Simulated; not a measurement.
**LaMg: lattice vibrations and screening**

Method: DFT PBEsol, scalar-relativistic, plane waves, PAW.

### Step 1. Starting point

It takes space group Pm-3m (No. 221, cubic). Conventional cell: a = 3.917 Å, b = 3.917 Å, c = 3.917 Å, α = 90.00°, β = 90.00°, γ = 90.00°. Around La (site symmetry m-3m) lie 8 Mg at 3.39 Å. Mg (site symmetry m-3m) has 8 La at 3.39 Å as nearest neighbours.

As a file:

```xyz
2
Lattice="3.9170 0.0000 0.0000 0.0000 3.9170 0.0000 0.0000 0.0000 3.9170" Properties=species:S:1:pos:R:3 pbc="T T T"
La    1.9585    1.9585    1.9585
Mg    0.0000    0.0000    0.0000
```

It is the result of an earlier relaxation at this level (volume 30.05 Å³/atom; gap on the mesh: none (metal)).

### Step 2. Phonons at the zone centre

The input, input.yaml:

```yaml
crystal:
  lattice:
    - [3.9170141891, 0.0, 0.0]
    - [0.0, 3.9170141891, 0.0]
    - [0.0, 0.0, 3.9170141891]
  atoms:
    - { symbol: La, position: [0.5, 0.5, 0.5] }
    - { symbol: Mg, position: [0.0, 0.0, 0.0] }
basis:
  ecutwfc: 420
kpoints:
  mp_grid: { grid: [10, 10, 10] }
hamiltonian:
  xc: pbesol
scf:
  occupations: { method: fermi_dirac, width: 0.15 }
output:
  eigenvalues: true
phonons:
  method: dfpt
  eigenvectors: true
```

Command:

```
dft run input.yaml --threads 1 --pin off --max-ram 2560MiB --backend cpu --events-out ev --progress --plain --runs-dir out
```

What time and memory should one allow on 1 thread of an x86-64 CPU, shared host?

About 30 s, with a peak of 0.72 GiB.
